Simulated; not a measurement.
# Pd3F2: a trial structure relaxed, part 2 of 3

Where does Pd3F2 go from the start given, Ga3Ni2 type (P-3m1, No. 164)?

DFT PBE, scalar-relativistic, plane waves, PAW. Earlier steps stand in the parts before.

## Step 3: Coarse relaxation

Input file input.yaml:

```yaml
crystal:
  lattice:
    - [3.8872916828, 0.0, 0.0]
    - [-1.9436458414, 3.3664933492, 0.0]
    - [0.0, 0.0, 4.6935462205]
  atoms:
    - { symbol: Pd, position: [0.0, 0.0, 0.0] }
    - { symbol: Pd, position: [0.3333333333, 0.6666666667, 0.625] }
    - { symbol: Pd, position: [0.6666666667, 0.3333333333, 0.375] }
    - { symbol: F, position: [0.3333333333, 0.6666666667, 0.138] }
    - { symbol: F, position: [0.6666666667, 0.3333333333, 0.862] }
basis:
  ecutwfc: 420
kpoints:
  mp_grid: { grid: [6, 6, 4] }
hamiltonian:
  xc: pbe
scf:
  occupations: { method: gaussian, width: 0.1 }
  lower_state_search: "off"
output:
  forces: true
  stress: true
  eigenvalues: true
relax:
  adjacent_minimum: "off"
  f_tol: 0.04
  max_steps: 70
  cell: { stress_tol: 0.4 }
```

The run is started by

```console
> dft run input.yaml --threads 1 --pin off --max-ram 2560MiB --backend cpu --events-out ev --progress --plain --runs-dir out
```

What it wrote:

```text
Warning: RAYON_NUM_THREADS=1 ignored (pool sized by the plan → 1); use --threads N
Engine: dft, aarch64-unknown-linux-gnu
Pseudopotentials: kind: paw
Pseudopotential: Pd, paw, valence charge 18, recommended cutoff 420 eV (normal), Pd.paw
Pseudopotential: F, paw, valence charge 7, recommended cutoff 420 eV (normal), F.paw
Functional definition: PBE
  parameter kappa = 0.804
  parameter beta = 0.06672455060314922
  exchange = pbe_x(kappa = kappa, mu = beta*pi^2/3)
  correlation = pbe_c(beta = beta)
Crystal: 5 atoms, lattice volume = 61.422 Å³
Basis set: ecut = 420 eV, 1215 PW (Γ), exchange–correlation on 54×54×64 points (8 copies of the dense FFT grid, shifted against one another)
Bands: 41, of which v1, the nominal top of the filled ones, is band 34 counted from 1 (33 counted from 0)
Symmetry: 12 space group operations
Space group: P-3m1 (ITA 164), of the structure as read, at distance tolerance 3.9e-5 Å
k-points: 24 of 144
Non-local potential: Pd, projectors of the file, l = 0: 2, l = 1: 2, l = 2: 2, l = 3: 1
Non-local potential: F, projectors of the file, l = 0: 2, l = 1: 2, l = 2: 1
PAW form: soft (Blöchl's): semilocal exchange-correlation on the pseudo side does not see the compensation charge
PAW one-centre angular grid: Pd, 590 points (default); XC on 64 Gauss nodes
PAW one-centre angular grid: F, 110 points (default); XC on 64 Gauss nodes
Initial density: superposition of atomic densities (neutral atoms: chi_scale 0, normalization atom), corrected by the library's trained network
Initial wavefunctions: pseudopotential atomic-orbital guess
Functional: x = pbe(κ = 0.804, μ = 0.2195149727645171), c = pbe(β = 0.06672455060314922)
SCF iter   1: F=—  HF=-22529.218575 eV  |F-HF|=—  |Δ(HF+E_count)|=         —  Δρ=1.56e-2  dr2=3.15e-2  ethr=1.77e-3  ⟨swp⟩=5.8  Hψ=3719  notcnv=0  defer=5
preconditioner: auto → Kerker (q_TF=auto, 2.775 Å⁻¹)  [metal: Δε(μ)=0.022 eV  Ē_g=10.694 eV  σ=0.100 eV  W_gap=0.12  n_scr=22 (ndim 8)  ℏωp=31.4 eV  f_vac=0.007  D(μ)=7.62/eV (n_scr^D=108)]
SCF iter   2: F=—  HF=-22529.214718 eV  |F-HF|=—  |Δ(HF+E_count)|=   3.86e-3  Δρ=7.07e-3  dr2=6.52e-3  ethr=4.64e-5  ⟨swp⟩=1.2  Hψ=1209  notcnv=0  defer=10
SCF iter   3: F=—  HF=-22529.214134 eV  |F-HF|=—  |Δ(HF+E_count)|=   5.84e-4  Δρ=9.50e-4  dr2=2.16e-4  ethr=9.58e-6  ⟨swp⟩=1.3  Hψ=1011  notcnv=0  defer=10
SCF iter   4: F=—  HF=-22529.214192 eV  |F-HF|=—  |Δ(HF+E_count)|=   5.78e-5  Δρ=2.73e-4  dr2=5.48e-5  ethr=3.17e-7  ⟨swp⟩=2.5  Hψ=1357  notcnv=0  defer=10
SCF iter   5: F=—  HF=-22529.214211 eV  |F-HF|=—  |Δ(HF+E_count)|=   1.91e-5  Δρ=8.35e-5  dr2=4.52e-6  ethr=8.06e-8  ⟨swp⟩=2.1  Hψ=1281  notcnv=0  defer=10
SCF iter   6: F=—  HF=-22529.214212 eV  |F-HF|=—  |Δ(HF+E_count)|=   1.23e-6  Δρ=3.36e-5  dr2=7.57e-7  ethr=6.65e-9  ⟨swp⟩=2.2  Hψ=1335  notcnv=0  defer=10
SCF iter   7: F=-22529.214212 eV  HF=-22529.214212 eV  |F-HF|=1.28e-8  |Δ(HF+E_count)|=   5.38e-8  Δρ=8.51e-6  dr2=3.53e-8  ethr=1.47e-10  ⟨swp⟩=6.5  Hψ=3902  notcnv=0
SCF 1 converged in 7 iterations: F = -22529.214212 eV  dr2 = 3.53e-8
relax step   1: F+E_penalty+E_count = -22529.21421229 eV  Δ(F+E_penalty+E_count) = +0.000e0 eV  max|allowed force component| = 6.519e-1 eV/Å  Δτ_max = 0.0000 Å  P = +23.430 GPa  Ω = 61.422 Å³  (7 SCF iters, dr2 threshold 1.00e-7 eV, accepted)
Crystal: 5 atoms, lattice volume = 70.420 Å³
Basis set: ecut = 420 eV, 1385 PW (Γ), exchange–correlation on 54×54×64 points (8 copies of the dense FFT grid, shifted against one another)
Initial density: handed on by an earlier stage of this run
Initial wavefunctions: those handed on with the density
iter 1 solved again at ethr=1.45e-3 eV; its pass at ethr=3.10e-3 eV (dr2=9.88e-1 eV) is discarded
SCF iter   1: F=—  HF=-22529.937449 eV  |F-HF|=—  |Δ(HF+E_count)|=         —  Δρ=2.79e-2  dr2=9.90e-1  ethr=1.45e-3  ⟨swp⟩=1.2  Hψ=4307  notcnv=0
preconditioner: auto → Kerker (q_TF=auto, 2.712 Å⁻¹)  [metal: Δε(μ)=0.013 eV  Ē_g=9.752 eV  σ=0.100 eV  W_gap=0.07  n_scr=22 (ndim 8)  ℏωp=29.4 eV  f_vac=0.007  D(μ)=9.87/eV (n_scr^D=156)]
SCF iter   2: F=—  HF=-22529.869299 eV  |F-HF|=—  |Δ(HF+E_count)|=   6.81e-2  Δρ=1.17e-2  dr2=2.12e-1  ethr=1.45e-3  ⟨swp⟩=1.8  Hψ=1012  notcnv=0
SCF iter   3: F=—  HF=-22529.837851 eV  |F-HF|=—  |Δ(HF+E_count)|=   3.14e-2  Δρ=4.88e-3  dr2=5.27e-2  ethr=3.11e-4  ⟨swp⟩=1.0  Hψ=1176  notcnv=0
SCF iter   4: F=—  HF=-22529.829308 eV  |F-HF|=—  |Δ(HF+E_count)|=   8.54e-3  Δρ=1.65e-3  dr2=2.94e-3  ethr=7.75e-5  ⟨swp⟩=1.0  Hψ=951  notcnv=0
SCF iter   5: F=—  HF=-22529.828968 eV  |F-HF|=—  |Δ(HF+E_count)|=   3.40e-4  Δρ=6.50e-4  dr2=4.35e-4  ethr=4.33e-6  ⟨swp⟩=2.7  Hψ=1413  notcnv=0
SCF iter   6: F=—  HF=-22529.829316 eV  |F-HF|=—  |Δ(HF+E_count)|=   3.48e-4  Δρ=2.87e-4  dr2=7.66e-5  ethr=6.40e-7  ⟨swp⟩=2.5  Hψ=1422  notcnv=0
SCF iter   7: F=—  HF=-22529.829330 eV  |F-HF|=—  |Δ(HF+E_count)|=   1.44e-5  Δρ=8.49e-5  dr2=6.26e-6  ethr=1.13e-7  ⟨swp⟩=2.5  Hψ=1262  notcnv=0
SCF iter   8: F=-22529.829332 eV  HF=-22529.829332 eV  |F-HF|=1.76e-8  |Δ(HF+E_count)|=   1.65e-6  Δρ=1.99e-5  dr2=3.18e-7  ethr=7.35e-10  ⟨swp⟩=7.2  Hψ=4201  notcnv=0
SCF 2 converged in 8 iterations: F = -22529.829332 eV  dr2 = 3.18e-7
relax step   2: F+E_penalty+E_count = -22529.82933152 eV  Δ(F+E_penalty+E_count) = -6.151e-1 eV  max|allowed force component| = 2.579e-1 eV/Å  Δτ_max = 0.0471 Å  P = +0.774 GPa  Ω = 70.420 Å³  energy of the carried Pulay correction = -2.355e-2 eV  (8 SCF iters, dr2 threshold 5.00e-7 eV, accepted)
Crystal: 5 atoms, lattice volume = 70.852 Å³
iter 1 solved again at ethr=5.39e-5 eV; its pass at ethr=3.10e-3 eV (dr2=3.67e-2 eV) is discarded
SCF iter   1: F=—  HF=-22529.840582 eV  |F-HF|=—  |Δ(HF+E_count)|=         —  Δρ=5.81e-3  dr2=3.71e-2  ethr=5.39e-5  ⟨swp⟩=1.2  Hψ=3306  notcnv=0
preconditioner: auto → LDOS  [metal: Δε(μ)=0.017 eV  Ē_g=9.522 eV  σ=0.100 eV  W_gap=0.10  n_scr=22 (ndim 8)  ℏωp=29.3 eV  f_vac=0.011  D(μ)=10.70/eV (n_scr^D=158)  β→1.0]
SCF iter   2: F=—  HF=-22529.838420 eV  |F-HF|=—  |Δ(HF+E_count)|=   2.16e-3  Δρ=3.07e-3  dr2=6.83e-3  ethr=5.39e-5  ⟨swp⟩=2.0  Hψ=1178  notcnv=0
SCF iter   3: F=—  HF=-22529.837589 eV  |F-HF|=—  |Δ(HF+E_count)|=   8.31e-4  Δρ=1.90e-3  dr2=3.70e-3  ethr=1.00e-5  ⟨swp⟩=2.0  Hψ=1460  notcnv=0
SCF iter   4: F=—  HF=-22529.837082 eV  |F-HF|=—  |Δ(HF+E_count)|=   5.07e-4  Δρ=7.27e-4  dr2=4.97e-4  ethr=5.44e-6  ⟨swp⟩=2.1  Hψ=1347  notcnv=0
SCF iter   5: F=—  HF=-22529.837392 eV  |F-HF|=—  |Δ(HF+E_count)|=   3.10e-4  Δρ=3.22e-4  dr2=8.11e-5  ethr=7.31e-7  ⟨swp⟩=1.0  Hψ=984  notcnv=0
SCF iter   6: F=—  HF=-22529.837383 eV  |F-HF|=—  |Δ(HF+E_count)|=   8.86e-6  Δρ=1.95e-4  dr2=2.39e-5  ethr=1.19e-7  ⟨swp⟩=1.1  Hψ=986  notcnv=0
SCF iter   7: F=—  HF=-22529.837379 eV  |F-HF|=—  |Δ(HF+E_count)|=   4.29e-6  Δρ=7.71e-5  dr2=4.19e-6  ethr=3.51e-8  ⟨swp⟩=2.0  Hψ=1133  notcnv=0
SCF iter   8: F=-22529.837378 eV  HF=-22529.837378 eV  |F-HF|=4.81e-8  |Δ(HF+E_count)|=   5.87e-7  Δρ=1.81e-5  dr2=8.97e-8  ethr=7.35e-10  ⟨swp⟩=3.0  Hψ=3590  notcnv=0
SCF 3 converged in 8 iterations: F = -22529.837378 eV  dr2 = 8.97e-8
relax step   3: F+E_penalty+E_count = -22529.83737801 eV  Δ(F+E_penalty+E_count) = -8.046e-3 eV  max|allowed force component| = 1.855e-1 eV/Å  Δτ_max = 0.0192 Å  P = -0.006 GPa  Ω = 70.852 Å³  energy of the carried Pulay correction = -2.460e-2 eV  (8 SCF iters, dr2 threshold 5.00e-7 eV, accepted)
[... from here on, the SCF cycles and remarks between the steps are left out ...]
relax step   4: F+E_penalty+E_count = -22529.84653162 eV  Δ(F+E_penalty+E_count) = -9.154e-3 eV  max|allowed force component| = 4.625e-2 eV/Å  Δτ_max = 0.0417 Å  P = -0.445 GPa  Ω = 71.105 Å³  energy of the carried Pulay correction = -2.522e-2 eV  (9 SCF iters, dr2 threshold 5.00e-7 eV, accepted)
relax step   5: F+E_penalty+E_count = -22529.85006608 eV  Δ(F+E_penalty+E_count) = -3.534e-3 eV  max|allowed force component| = 2.825e-2 eV/Å  Δτ_max = 0.0196 Å  P = -0.283 GPa  Ω = 71.013 Å³  energy of the carried Pulay correction = -2.499e-2 eV  (8 SCF iters, dr2 threshold 5.00e-7 eV, accepted)
relax step   6: F+E_penalty+E_count = -22529.85922840 eV  Δ(F+E_penalty+E_count) = -9.162e-3 eV  max|allowed force component| = 3.628e-1 eV/Å  Δτ_max = 0.0751 Å  P = +0.564 GPa  Ω = 70.651 Å³  energy of the carried Pulay correction = -2.412e-2 eV  (10 SCF iters, dr2 threshold 5.00e-7 eV, accepted)
relax step   7: F+E_penalty+E_count = -22529.95331100 eV  Δ(F+E_penalty+E_count) = -9.408e-2 eV  max|allowed force component| = 2.729e-1 eV/Å  Δτ_max = 0.0342 Å  P = -0.847 GPa  Ω = 71.022 Å³  energy of the carried Pulay correction = -2.502e-2 eV  (9 SCF iters, dr2 threshold 5.00e-7 eV, accepted)
relax step   8: F+E_penalty+E_count = -22529.97819704 eV  Δ(F+E_penalty+E_count) = -2.489e-2 eV  max|allowed force component| = 1.796e-1 eV/Å  Δτ_max = 0.0467 Å  P = -0.134 GPa  Ω = 70.462 Å³  energy of the carried Pulay correction = -2.365e-2 eV  (7 SCF iters, dr2 threshold 5.00e-7 eV, accepted)
relax step   9: F+E_penalty+E_count = -22529.98152917 eV  Δ(F+E_penalty+E_count) = -3.332e-3 eV  max|allowed force component| = 1.761e-2 eV/Å  Δτ_max = 0.0389 Å  P = +1.112 GPa  Ω = 69.924 Å³  energy of the carried Pulay correction = -2.234e-2 eV  (8 SCF iters, dr2 threshold 5.00e-7 eV, accepted)
relax step  10: F+E_penalty+E_count = -22529.98177321 eV  Δ(F+E_penalty+E_count) = -2.440e-4 eV  max|allowed force component| = 1.099e-2 eV/Å  Δτ_max = 0.0108 Å  P = -0.161 GPa  Ω = 70.539 Å³  energy of the carried Pulay correction = -2.384e-2 eV  (7 SCF iters, dr2 threshold 5.00e-7 eV, accepted)
relax step  11: F+E_penalty+E_count = -22529.97007666 eV  Δ(F+E_penalty+E_count) = +1.170e-2 eV  max|allowed force component| = 2.209e-1 eV/Å  Δτ_max = 0.0599 Å  P = -1.059 GPa  Ω = 70.993 Å³  energy of the carried Pulay correction = -2.495e-2 eV  (10 SCF iters, rejected (line search))
relax step  12: F+E_penalty+E_count = -22529.98260367 eV  Δ(F+E_penalty+E_count) = -8.305e-4 eV  max|allowed force component| = 4.179e-3 eV/Å  Δτ_max = 0.0076 Å  P = -0.038 GPa  Ω = 70.478 Å³  energy of the carried Pulay correction = -2.369e-2 eV  (10 SCF iters, accepted)
relax step  13: F+E_penalty+E_count = -22530.15522775 eV  Δ(F+E_penalty+E_count) = -1.726e-1 eV  max|allowed force component| = 3.569e-3 eV/Å  Δτ_max = 0.0000 Å  P = +3.548 GPa  Ω = 70.478 Å³  stress off target by 5.11e0 GPa  SCF on the basis re-selected at this cell (its energy is not comparable with the rows above)  (8 SCF iters)
relax step  14: F+E_penalty+E_count = -22530.24769813 eV  Δ(F+E_penalty+E_count) = -9.247e-2 eV  max|allowed force component| = 1.359e-1 eV/Å  Δτ_max = 0.0960 Å  P = +3.162 GPa  Ω = 71.667 Å³  energy of the carried Pulay correction = -4.100e-3 eV  (8 SCF iters, dr2 threshold 5.00e-7 eV, accepted)
relax step  15: F+E_penalty+E_count = -22530.37133099 eV  Δ(F+E_penalty+E_count) = -1.236e-1 eV  max|allowed force component| = 2.478e-1 eV/Å  Δτ_max = 0.1463 Å  P = +2.467 GPa  Ω = 73.681 Å³  energy of the carried Pulay correction = -1.187e-2 eV  (8 SCF iters, dr2 threshold 5.00e-7 eV, accepted)
relax step  16: F+E_penalty+E_count = -22530.42075842 eV  Δ(F+E_penalty+E_count) = -4.943e-2 eV  max|allowed force component| = 7.744e-2 eV/Å  Δτ_max = 0.1931 Å  P = -2.888 GPa  Ω = 77.893 Å³  energy of the carried Pulay correction = -3.175e-2 eV  (9 SCF iters, dr2 threshold 5.00e-7 eV, accepted)
relax step  17: F+E_penalty+E_count = -22530.46407348 eV  Δ(F+E_penalty+E_count) = -4.332e-2 eV  max|allowed force component| = 2.085e-2 eV/Å  Δτ_max = 0.0605 Å  P = -0.398 GPa  Ω = 75.591 Å³  energy of the carried Pulay correction = -1.960e-2 eV  (8 SCF iters, dr2 threshold 5.00e-7 eV, accepted)
relax step  18: F+E_penalty+E_count = -22530.46640288 eV  Δ(F+E_penalty+E_count) = -2.329e-3 eV  max|allowed force component| = 1.018e-2 eV/Å  Δτ_max = 0.0172 Å  P = -0.009 GPa  Ω = 75.260 Å³  energy of the carried Pulay correction = -1.808e-2 eV  (7 SCF iters, dr2 threshold 4.37e-7 eV, accepted)
relax step  19: F+E_penalty+E_count = -22530.50284047 eV  Δ(F+E_penalty+E_count) = -3.644e-2 eV  max|allowed force component| = 1.015e-2 eV/Å  Δτ_max = 0.0000 Å  P = +0.444 GPa  Ω = 75.260 Å³  stress off target by 7.78e-1 GPa  SCF on the basis re-selected at this cell (its energy is not comparable with the rows above)  (8 SCF iters)
relax step  20: F+E_penalty+E_count = -22530.50316127 eV  Δ(F+E_penalty+E_count) = -3.208e-4 eV  max|allowed force component| = 2.405e-4 eV/Å  Δτ_max = 0.0007 Å  P = +0.227 GPa  Ω = 75.784 Å³  energy of the carried Pulay correction = -1.568e-3 eV  (7 SCF iters, dr2 threshold 5.00e-7 eV, accepted)
relax step  21: F+E_penalty+E_count = -22530.50328738 eV  Δ(F+E_penalty+E_count) = -1.261e-4 eV  max|allowed force component| = 1.929e-4 eV/Å  Δτ_max = 0.0001 Å  P = +0.018 GPa  Ω = 75.869 Å³  energy of the carried Pulay correction = -1.718e-3 eV  (6 SCF iters, dr2 threshold 5.00e-7 eV, accepted)
iter 1 solved again at ethr=9.40e-8 eV; its pass at ethr=3.10e-3 eV (dr2=6.40e-5 eV) is discarded
SCF iter   1: F=—  HF=-22530.505850 eV  |F-HF|=—  |Δ(HF+E_count)|=         —  Δρ=1.99e-4  dr2=2.02e-6  ethr=9.40e-8  ⟨swp⟩=3.0  Hψ=5894  notcnv=0
preconditioner: auto → Kerker (q_TF=auto, 2.679 Å⁻¹)  [metal: Δε(μ)=0.008 eV  Ē_g=9.783 eV  σ=0.100 eV  W_gap=0.04  n_scr=20 (ndim 8)  ℏωp=28.3 eV  f_vac=0.000  D(μ)=8.23/eV (n_scr^D=106)]
SCF iter   2: F=—  HF=-22530.505193 eV  |F-HF|=—  |Δ(HF+E_count)|=   6.57e-4  Δρ=9.80e-5  dr2=5.11e-7  ethr=2.97e-9  ⟨swp⟩=2.1  Hψ=1802  notcnv=0
SCF iter   3: F=—  HF=-22530.505235 eV  |F-HF|=—  |Δ(HF+E_count)|=   4.21e-5  Δρ=3.75e-5  dr2=9.12e-8  ethr=7.52e-10  ⟨swp⟩=1.1  Hψ=987  notcnv=0
SCF iter   4: F=—  HF=-22530.505241 eV  |F-HF|=—  |Δ(HF+E_count)|=   6.64e-6  Δρ=7.40e-6  dr2=2.73e-8  ethr=1.34e-10  ⟨swp⟩=2.0  Hψ=1114  notcnv=0
SCF iter   5: F=—  HF=-22530.505241 eV  |F-HF|=—  |Δ(HF+E_count)|=   3.43e-8  Δρ=1.77e-6  dr2=3.70e-9  ethr=4.01e-11  ⟨swp⟩=1.0  Hψ=984  notcnv=0
SCF iter   6: F=-22530.505241 eV  HF=-22530.505241 eV  |F-HF|=4.51e-10  |Δ(HF+E_count)|=   6.36e-9  Δρ=9.12e-7  dr2=1.02e-9  ethr=4.71e-12  ⟨swp⟩=3.8  Hψ=2736  notcnv=0
SCF 22 converged in 6 iterations: F = -22530.505241 eV  dr2 = 1.02e-9
relax step  22: F+E_penalty+E_count = -22530.50524129 eV  Δ(F+E_penalty+E_count) = -1.954e-3 eV  max|allowed force component| = 2.016e-4 eV/Å  Δτ_max = 0.0000 Å  P = +0.026 GPa  Ω = 75.869 Å³  stress off target by 4.16e-2 GPa  SCF on the basis re-selected at this cell (its energy is not comparable with the rows above)  (6 SCF iters)
basis re-selected at this cell: Δ(F+E_penalty+E_count) = -1.954e-3 eV, ΔP = +0.008 GPa vs the last step (what re-selecting the basis moved, of the pressure what is left beyond the Pulay correction that the steps carried, after the strain that the cell walked since its last selection, with what the two solves' SCF thresholds leave and, on support functions, any second-order correction that the steps lacked; it is no measure of the basis error at this ecutwfc). This SCF's stress stands 4.16e-2 GPa from its target on what of the cell is left free (relax.cell.stress_tol is 4.00e-1 GPa) and its largest allowed force component is 2.02e-4 eV/Å (relax.f_tol is 4.00e-2 eV/Å): within both
SCF converged after 6 iterations
Free energy (F): -22530.505241 eV
Harris-Foulkes:  -22530.505241 eV  (|F-HF|=4.51e-10)
Internal energy: -22530.464092 eV  (E = F + TS)
E sigma→0 (E₀):  -22530.484666 eV
Entropy (-TS):   -0.041150 eV (-8.230 meV/atom)
Fermi energy:    11.573908 eV
--- Per-component energies (eV) ---
  E_band       = -799.972721
  E_kinetic    = 1949.256651
  E_local      = -7804.560594  (includes V_loc(G=0)·N_el)
  E_nonlocal   = 807.999754
  E_hartree    = 3100.540327
  E_xc         = -657.895720
  E_vxc        = -828.855959  (∫ρ·V_xc dr)
  E_paw        = -11655.436387  (= ΣΔE_a)
  E_vpaw       = -1124.896931  (= ΣTr[D̂ρ^β])
  E_aug_tail   = 0.004684  (compensation charges beyond the density's cutoff)
  E_ewald      = -8270.372805
  E_smearing   = -0.041150  (= −TS)
  E_closure    = 0.000000  (closes the sum)
  Σ components = -22530.505241   (vs F -22530.505241, Δ=0.00e0)
--- Forces (eV/Å), atoms counted from 1 ---
  atom   1  Pd     0.00000000    -0.00000000     0.00000000
  atom   2  Pd    -0.00000000     0.00000000    -0.00020161
  atom   3  Pd    -0.00000000    -0.00000000     0.00020161
  atom   4  F      0.00000000     0.00000000     0.00010968
  atom   5  F      0.00000000    -0.00000000    -0.00010968
  max |Σ_I F_I| component: 3.70e-17 eV/Å
--- Stress (GPa, compression-positive) ---
        0.041610       0.000000       0.000000
       -0.000000       0.041610       0.000000
        0.000000       0.000000      -0.004416
  P = ⅓ Tr σ = 0.0263 GPa (0.263 kbar)
--- Band table (eV; the first three rows and the last of 24) ---
  k-point 0: bands = ["-72.3088", "-72.2674", "-70.8537", "-38.3033", "-38.2606", "-38.0139", "-38.0139", "-37.8101", "-37.8101", "-36.7123", "-36.6133", "-36.6133", "-12.3759", "-11.8763", "5.4681", "5.8479", "5.8479", "6.1161", "7.2846", "7.2846", "7.4118", "9.0811", "9.0811", "9.4660", "9.4660", "9.7350", "9.7350", "9.9045", "9.9045", "10.7059", "10.9030", "11.2113", "11.3368", "11.3368", "11.5721", "11.5721", "18.0498", "18.6150", "19.8805", "19.8805", "20.1263"]
  k-point 1: bands = ["-72.3088", "-72.2673", "-70.8536", "-38.3061", "-38.2632", "-38.0138", "-38.0138", "-37.8100", "-37.8100", "-36.7130", "-36.6133", "-36.6133", "-12.2796", "-11.7858", "4.4358", "5.0503", "5.5573", "5.5573", "7.0757", "7.0757", "7.6317", "9.3659", "9.3659", "9.3748", "9.3748", "9.7351", "9.7351", "10.5445", "10.5445", "10.9882", "11.3956", "11.3956", "11.5797", "11.5797", "12.1529", "12.2413", "16.0616", "19.6375", "19.6375", "20.1726", "20.3573"]
  k-point 2: bands = ["-72.3088", "-72.2673", "-70.8536", "-38.3088", "-38.2657", "-38.0137", "-38.0137", "-37.8098", "-37.8098", "-36.7136", "-36.6134", "-36.6134", "-12.1805", "-11.6928", "3.6467", "4.2597", "5.3223", "5.3223", "6.8971", "6.8971", "7.8778", "9.2218", "9.2218", "9.4020", "9.4020", "10.2244", "10.2244", "11.0418", "11.0418", "11.1146", "11.3613", "11.3613", "11.5880", "11.5880", "13.1168", "13.2246", "14.8914", "19.1326", "19.1326", "21.1633", "21.2951"]
  k-point 23: bands = ["-72.2881", "-72.2881", "-70.8536", "-38.2873", "-38.2873", "-38.0352", "-37.9122", "-37.9122", "-37.7882", "-36.7134", "-36.6136", "-36.6136", "-11.9367", "-11.9367", "3.9507", "3.9507", "4.9288", "6.1265", "6.1265", "7.3346", "8.1861", "8.8754", "8.8754", "9.9438", "10.1745", "10.1745", "10.5679", "10.5679", "11.0710", "11.0710", "11.2091", "11.3983", "11.6009", "12.2186", "12.2186", "13.2464", "15.9129", "16.6473", "16.6473", "19.3911", "19.3911"]
--- Relaxed structure (19 steps of the walk, 18 accepted, 3 SCFs on fresh bases) ---
  F+E_penalty+E_count = -22530.50524129 eV   max|allowed force component| = 2.016e-4 eV/Å   (the final SCF, on the basis selected at the relaxed cell)
  cell:  # Å, volume = 75.8686 Å³
    - [4.614770896567302, -3.961005413264029e-32, 3.169410367439174e-17]
    - [-2.307385448283651, 3.9965088290723743, -1.584705183719587e-17]
    - [3.8267707353124056e-17, 1.2982567470945006e-33, 4.113688007592695]
  atoms:
    - { symbol: Pd, position: [1.551072567543122e-34, -1.4063826328543447e-34, 5.913561795642046e-19] }
    - { symbol: Pd, position: [0.33333333333333326, 0.6666666666666665, 0.500011906330785] }
    - { symbol: Pd, position: [0.6666666666666665, 0.33333333333333326, 0.49998809366921493] }
    - { symbol: F, position: [0.33333333333333326, 0.6666666666666665, 1.0300924031523736e-5] }
    - { symbol: F, position: [0.6666666666666665, 0.33333333333333326, 0.9999896990759681] }
```

Wall time 75 s (1 thread of Arm Neoverse V2, shared host); peak memory 0.35 GiB.

Relaxation path:

| step | E - E(step 1) (eV/cell) | largest force component (eV/Å) | pressure (GPa) | volume (Å³) |
| --- | --- | --- | --- | --- |
| 1 | 0.0000 | 0.6519 | 23.43 | 61.42 |
| 2 | -0.6151 | 0.2579 | 0.77 | 70.42 |
| 3 | -0.6232 | 0.1855 | -0.01 | 70.85 |
| 4 | -0.6323 | 0.0462 | -0.44 | 71.11 |
| 5 | -0.6359 | 0.0282 | -0.28 | 71.01 |
| 6 | -0.6450 | 0.3628 | 0.56 | 70.65 |
| 7 | -0.7391 | 0.2729 | -0.85 | 71.02 |
| 8 | -0.7640 | 0.1796 | -0.13 | 70.46 |
| 9 | -0.7673 | 0.0176 | 1.11 | 69.92 |
| 10 | -0.7676 | 0.0110 | -0.16 | 70.54 |
| 11 | -0.7559 | 0.2209 | -1.06 | 70.99 |
| 12 | -0.7684 | 0.0042 | -0.04 | 70.48 |
| 13 | -0.9410 | 0.0036 | 3.55 | 70.48 |
| 14 | -1.0335 | 0.1359 | 3.16 | 71.67 |
| 15 | -1.1571 | 0.2478 | 2.47 | 73.68 |
| 16 | -1.2065 | 0.0774 | -2.89 | 77.89 |
| 17 | -1.2499 | 0.0209 | -0.40 | 75.59 |
| 18 | -1.2522 | 0.0102 | -0.01 | 75.26 |
| 19 | -1.2886 | 0.0101 | 0.44 | 75.26 |
| 20 | -1.2889 | 0.0002 | 0.23 | 75.78 |
| 21 | -1.2891 | 0.0002 | 0.02 | 75.87 |
| 22 | -1.2910 | 0.0002 | 0.03 | 75.87 |

Step 1 is the start. Steps 13, 19, 22 each repeat the geometry before them on a plane-wave basis chosen anew, so the energy can jump there without any move. Step 11 was tried and not accepted.

|  | before | after | change |
| --- | --- | --- | --- |
| a (Å) | 3.887 | 4.615 | +18.7 % |
| b (Å) | 3.887 | 4.615 | +18.7 % |
| c (Å) | 4.694 | 4.114 | -12.4 % |
| volume (Å³/atom) | 12.28 | 15.17 | +23.5 % |
| shortest distance (Å) | 2.286 | 2.057 | -10.0 % |
| space group (0.01 Å) | P-3m1 | P6/mmm | changed |

(Continued in part 3 of 3.)
